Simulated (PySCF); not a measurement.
# Dy(NC)3: forces at shaken geometries

Aim: move all atoms of relaxed Dy(NC)3 at random and read energies and forces. The structure is generated, not taken from experiment.

Method: PBE, Dy lcecp-1-SVP with ECP55, N def2-SVP, C def2-SVP; scalar-relativistic core potentials, no spin–orbit coupling; program: PySCF 2.14.0.

2 further runs of the same task are left out: 2 for a known fault of the program.

## 1. Where the work starts

7 atoms, charge 0, spin multiplicity 1.

Bond lengths: Dy1–N2 2.204 Å, Dy1–N4 2.204 Å, Dy1–N6 2.204 Å, N2–C3 1.200 Å, N4–C5 1.200 Å, N6–C7 1.200 Å. Angles: N2–Dy1–N4 120.0°, N2–Dy1–N6 120.0°, N4–Dy1–N6 120.0°, Dy1–N2–C3 180.0°, Dy1–N4–C5 180.0°, Dy1–N6–C7 180.0°.

Geometry (Å):

```xyz
7

Dy    0.00000    0.00000    0.00000
N     2.20379    0.00003    0.00000
C     3.40367    0.00005    0.00000
N    -1.10193    1.90853    0.00000
C    -1.70188    2.94764    0.00000
N    -1.10187   -1.90856    0.00000
C    -1.70179   -2.94769    0.00000
```

Formal oxidation states: Dy +3. Each metal's 9 4f electrons lie in its core potential, so multiplicities, spins and levels count the valence alone. An earlier session relaxed this geometry at PBE, Dy lcecp-1-SVP with ECP55, N def2-SVP, C def2-SVP (singlet, point group D3h).

Its energy there is -315.125279 Eh.

## 2. Atoms moved at random, σ = 0.06 Å

File run.py (the lines that set the calculation):

```python
mol = gto.M(atom='''
Dy     0.00799    -0.03150    -0.01347
N      2.23542     0.05800    -0.03256
C      3.35643    -0.07074    -0.03620
N     -1.02096     1.95207     0.04904
C     -1.76436     2.93024     0.01359
N     -1.15904    -1.94067    -0.03076
C     -1.65548    -2.89741     0.05038''',
    basis={'Dy': 'lcecp-1-SVP', 'N': 'def2-SVP', 'C': 'def2-SVP'},
    ecp={'Dy': 'lcecp-1-SVP'},
    charge=0, spin=0)
mf = dft.RKS(mol, xc='PBE')
mf.grids.atom_grid = (50, 194)  # f atoms: unpruned, at least (60, 302)
mf = mf.density_fit()  # fitting sets: Dy AutoAux, N def2-universal-JKFIT, C def2-universal-JKFIT
mf.conv_tol = 1e-08; mf.max_cycle = 55
mf.kernel(dm0)  # dm0: the density of the relaxed state
```

The run is started by

```
$ OMP_NUM_THREADS=2 python run.py
```

Output:

```text
init E= -315.137094401153
  HOMO = -0.215404322474356  LUMO = -0.139755696999687  gap/eV = 2.05850
cycle= 1 E= -315.064714093169  delta_E= 0.0724  |g|= 0.224  |ddm|= 0.655
  HOMO = -0.247250941306696  LUMO = -0.18387863479319  gap/eV = 1.72445
cycle= 2 E= -315.003615964657  delta_E= 0.0611  |g|= 0.563  |ddm|= 0.669
  HOMO = -0.252966859644898  LUMO = -0.168863433013403  gap/eV = 2.28857
cycle= 3 E= -315.077815559738  delta_E= -0.0742  |g|= 0.0481  |ddm|= 0.419
  HOMO = -0.245300216066616  LUMO = -0.16934120097687  gap/eV = 2.06695
cycle= 4 E= -315.078398885033  delta_E= -0.000583  |g|= 0.0232  |ddm|= 0.065
  HOMO = -0.245820657673664  LUMO = -0.169114224897967  gap/eV = 2.08729
cycle= 5 E= -315.078496428989  delta_E= -9.75e-05  |g|= 0.0132  |ddm|= 0.0259
  HOMO = -0.246762281539501  LUMO = -0.168695804050639  gap/eV = 2.12430
cycle= 6 E= -315.078535800349  delta_E= -3.94e-05  |g|= 0.00273  |ddm|= 0.011
  HOMO = -0.246722016567923  LUMO = -0.168751762673356  gap/eV = 2.12168
cycle= 7 E= -315.078536951699  delta_E= -1.15e-06  |g|= 0.00163  |ddm|= 0.00262
  HOMO = -0.246586165427362  LUMO = -0.168741240054921  gap/eV = 2.11827
cycle= 8 E= -315.078537591411  delta_E= -6.4e-07  |g|= 0.000245  |ddm|= 0.00143
  HOMO = -0.246560372406541  LUMO = -0.168757960793792  gap/eV = 2.11711
cycle= 9 E= -315.078537608734  delta_E= -1.73e-08  |g|= 7.63e-05  |ddm|= 0.000325
  HOMO = -0.24656389730776  LUMO = -0.16875414487915  gap/eV = 2.11731
cycle= 10 E= -315.078537610306  delta_E= -1.57e-09  |g|= 1.73e-05  |ddm|= 8.98e-05
  HOMO = -0.246566146178835  LUMO = -0.168757081945479  gap/eV = 2.11729
Extra cycle  E= -315.078537610115  delta_E= 1.91e-10  |g|= 2.99e-05  |ddm|= 5.43e-05
converged SCF energy = -315.078537610115
```

It took 5.2 s on 2 threads of Arm Neoverse V2, shared host.

Result: E = -315.078538 Eh (+1.272 eV from the relaxed state), HOMO -6.71 eV, LUMO -4.59 eV, Mulliken charge on Dy1 +1.23 e, largest force component 15.485 eV/Å. 

```
atom      Fx       Fy  Fz (eV/Å)
 Dy1  -0.053    0.487      0.010
  N2  -9.127    0.810      0.029
  C3   8.798   -0.949     -0.030
  N4  -1.385    1.433     -0.107
  C5   1.580   -2.006      0.084
  N6   8.139   15.485     -1.256
  C7  -7.952  -15.260      1.269
```

## 3. Atoms moved at random, σ = 0.06 Å

File run.py (the lines that set the calculation):

```python
mol = gto.M(atom='''
Dy    -0.12778     0.06429    -0.02846
N      2.21217    -0.00447    -0.07763
C      3.47659     0.08383     0.00793
N     -1.09748     1.82472     0.00844
C     -1.68083     2.98937    -0.04369
N     -1.06231    -1.98621     0.06264
C     -1.72037    -2.97153     0.07076''',
    basis={'Dy': 'lcecp-1-SVP', 'N': 'def2-SVP', 'C': 'def2-SVP'},
    ecp={'Dy': 'lcecp-1-SVP'},
    charge=0, spin=0)
mf = dft.RKS(mol, xc='PBE')
mf.grids.atom_grid = (50, 194)  # f atoms: unpruned, at least (60, 302)
mf = mf.density_fit()  # fitting sets: Dy AutoAux, N def2-universal-JKFIT, C def2-universal-JKFIT
mf.conv_tol = 1e-08; mf.max_cycle = 55
mf.kernel(dm0)  # dm0: the density of the relaxed state
```

The run is started by

```
$ OMP_NUM_THREADS=2 python run.py
```

Output:

```text
init E= -314.969470671745
  HOMO = -0.292301511516868  LUMO = -0.212876415346015  gap/eV = 2.16127
cycle= 1 E= -315.051146560413  delta_E= -0.0817  |g|= 0.36  |ddm|= 0.678
  HOMO = -0.231617635354087  LUMO = -0.134323930030896  gap/eV = 2.64750
cycle= 2 E= -314.59053767164  delta_E= 0.461  |g|= 1.45  |ddm|= 1.19
  HOMO = -0.23682176620955  LUMO = -0.155791521940142  gap/eV = 2.20495
cycle= 3 E= -315.0784371129  delta_E= -0.488  |g|= 0.137  |ddm|= 0.922
  HOMO = -0.250167545759308  LUMO = -0.150454683783372  gap/eV = 2.71333
cycle= 4 E= -315.083840719149  delta_E= -0.0054  |g|= 0.0556  |ddm|= 0.186
  HOMO = -0.250661348961655  LUMO = -0.15401589130418  gap/eV = 2.62986
cycle= 5 E= -315.084391508028  delta_E= -0.000551  |g|= 0.0362  |ddm|= 0.0563
  HOMO = -0.251807313546431  LUMO = -0.155162877955118  gap/eV = 2.62983
cycle= 6 E= -315.084705360031  delta_E= -0.000314  |g|= 0.00671  |ddm|= 0.0298
  HOMO = -0.252304603023158  LUMO = -0.154761006721403  gap/eV = 2.65430
cycle= 7 E= -315.084716625814  delta_E= -1.13e-05  |g|= 0.00208  |ddm|= 0.00795
  HOMO = -0.251903110238946  LUMO = -0.154798445142509  gap/eV = 2.64235
cycle= 8 E= -315.084717767051  delta_E= -1.14e-06  |g|= 0.00102  |ddm|= 0.00258
  HOMO = -0.251918860174185  LUMO = -0.15478064264856  gap/eV = 2.64327
cycle= 9 E= -315.084717989481  delta_E= -2.22e-07  |g|= 0.000261  |ddm|= 0.000728
  HOMO = -0.251943962296095  LUMO = -0.154778992280945  gap/eV = 2.64399
cycle= 10 E= -315.084718006233  delta_E= -1.68e-08  |g|= 5.74e-05  |ddm|= 0.000246
  HOMO = -0.251942551133935  LUMO = -0.154784101943514  gap/eV = 2.64382
cycle= 11 E= -315.084718007167  delta_E= -9.34e-10  |g|= 1.04e-05  |ddm|= 6.86e-05
  HOMO = -0.251942076852471  LUMO = -0.154783555139819  gap/eV = 2.64382
Extra cycle  E= -315.084718007088  delta_E= 7.94e-11  |g|= 1.98e-05  |ddm|= 3.22e-05
converged SCF energy = -315.084718007088
```

Wall time 5.4 s (2 threads of Arm Neoverse V2, shared host).

It gives: E = -315.084718 Eh (+1.104 eV from the relaxed state), HOMO -6.86 eV, LUMO -4.21 eV, Mulliken charge on Dy1 +1.14 e, largest force component 9.298 eV/Å. 

```
atom      Fx      Fy  Fz (eV/Å)
 Dy1   3.342  -3.907     -0.094
  N2   4.250   0.611      0.423
  C3  -5.633  -0.410     -0.392
  N4  -4.943   9.298     -0.211
  C5   3.058  -6.110      0.284
  N6   0.681   1.741     -0.024
  C7  -0.755  -1.223      0.015
```

## 4. Atoms moved at random, σ = 0.15 Å

File run.py (the lines that set the calculation):

```python
mol = gto.M(atom='''
Dy     0.05188     0.14908    -0.18600
N      2.31001     0.16330     0.16497
C      3.37952    -0.16120    -0.11797
N     -1.14989     1.93593     0.15732
C     -1.68262     2.89759    -0.05609
N     -1.34876    -2.00214    -0.06704
C     -1.56014    -2.98256     0.10481''',
    basis={'Dy': 'lcecp-1-SVP', 'N': 'def2-SVP', 'C': 'def2-SVP'},
    ecp={'Dy': 'lcecp-1-SVP'},
    charge=0, spin=0)
mf = dft.RKS(mol, xc='PBE')
mf.grids.atom_grid = (50, 194)  # f atoms: unpruned, at least (60, 302)
mf = mf.density_fit()  # fitting sets: Dy AutoAux, N def2-universal-JKFIT, C def2-universal-JKFIT
mf.conv_tol = 1e-08; mf.max_cycle = 55
mf.kernel(dm0)  # dm0: the density of the relaxed state
```

The run is started by

```
$ OMP_NUM_THREADS=2 python run.py
```

Output:

```text
init E= -314.795608159749
  HOMO = -0.295072728909663  LUMO = -0.22702303614645  gap/eV = 1.85173
cycle= 1 E= -314.926497808041  delta_E= -0.131  |g|= 0.459  |ddm|= 1.49
  HOMO = -0.205112906982548  LUMO = -0.181236594698063  gap/eV = 0.64971
cycle= 2 E= -312.912129825172  delta_E= 2.01  |g|= 2.04  |ddm|= 3.23
  HOMO = -0.223062987658349  LUMO = -0.133151176111808  gap/eV = 2.44663
cycle= 3 E= -314.929581451985  delta_E= -2.02  |g|= 0.471  |ddm|= 3.08
  HOMO = -0.230820015154132  LUMO = -0.164437264325343  gap/eV = 1.80637
cycle= 4 E= -314.985098935053  delta_E= -0.0555  |g|= 0.142  |ddm|= 0.444
  HOMO = -0.21547206241986  LUMO = -0.181379318301483  gap/eV = 0.92771
cycle= 5 E= -314.988118038618  delta_E= -0.00302  |g|= 0.106  |ddm|= 0.241
  HOMO = -0.216294042847256  LUMO = -0.187442126260382  gap/eV = 0.78510
cycle= 6 E= -314.990679977134  delta_E= -0.00256  |g|= 0.0378  |ddm|= 0.116
  HOMO = -0.213345028448041  LUMO = -0.186626708975872  gap/eV = 0.72704
cycle= 7 E= -314.990963845912  delta_E= -0.000284  |g|= 0.0185  |ddm|= 0.0422
  HOMO = -0.212927529788908  LUMO = -0.186415634523577  gap/eV = 0.72143
cycle= 8 E= -314.991039191082  delta_E= -7.53e-05  |g|= 0.00349  |ddm|= 0.0172
  HOMO = -0.213636638626388  LUMO = -0.186379839171025  gap/eV = 0.74170
cycle= 9 E= -314.991043609623  delta_E= -4.42e-06  |g|= 0.000597  |ddm|= 0.0078
  HOMO = -0.213620391751663  LUMO = -0.186390434819511  gap/eV = 0.74096
cycle= 10 E= -314.991043713975  delta_E= -1.04e-07  |g|= 0.000139  |ddm|= 0.000854
  HOMO = -0.213613349975338  LUMO = -0.186392098507783  gap/eV = 0.74073
cycle= 11 E= -314.99104371551  delta_E= -1.53e-09  |g|= 0.00013  |ddm|= 0.000223
  HOMO = -0.213606038454609  LUMO = -0.18639341560678  gap/eV = 0.74049
cycle= 12 E= -314.991043719164  delta_E= -3.65e-09  |g|= 2.3e-05  |ddm|= 0.000128
  HOMO = -0.213616765107886  LUMO = -0.186389974061711  gap/eV = 0.74088
Extra cycle  E= -314.991043718416  delta_E= 7.47e-10  |g|= 5.63e-05  |ddm|= 0.000148
converged SCF energy = -314.991043718416
```

Run time: 5.6 s. Hardware: 2 threads of Arm Neoverse V2, shared host.

Result: E = -314.991044 Eh (+3.653 eV from the relaxed state), HOMO -5.81 eV, LUMO -5.07 eV, Mulliken charge on Dy1 +1.26 e, largest force component 33.445 eV/Å. The gap is small, and the closed shell wasn't tested for a lower spin-broken solution.

```
atom      Fx       Fy  Fz (eV/Å)
 Dy1  -0.411   -2.042      0.386
  N2  -6.245    1.476      1.055
  C3   5.104   -1.461     -1.269
  N4   5.133   -8.873      1.839
  C5  -4.991    8.939     -1.896
  N6   8.327   33.445     -5.596
  C7  -6.918  -31.483      5.481
```

## 5. Results

| σ (Å) | energy rise (eV) | harmonic estimate −½ F·u (eV) | largest force component (eV/Å) |
| --- | --- | --- | --- |
| 0.06 | 1.272 | 1.360 | 15.48 |
| 0.06 | 1.104 | 1.098 | 9.30 |
| 0.15 | 3.653 | 2.569 | 33.44 |

Every displacement raises the energy. For a harmonic well the rise equals −½ F·u; the two differ by at most 30 % here (a move with σ = 0.15 Å), from anharmonicity, the grid and the small forces left at the relaxed point. These are double-zeta-type bases without diffuse functions. Spin–orbit coupling is left out.
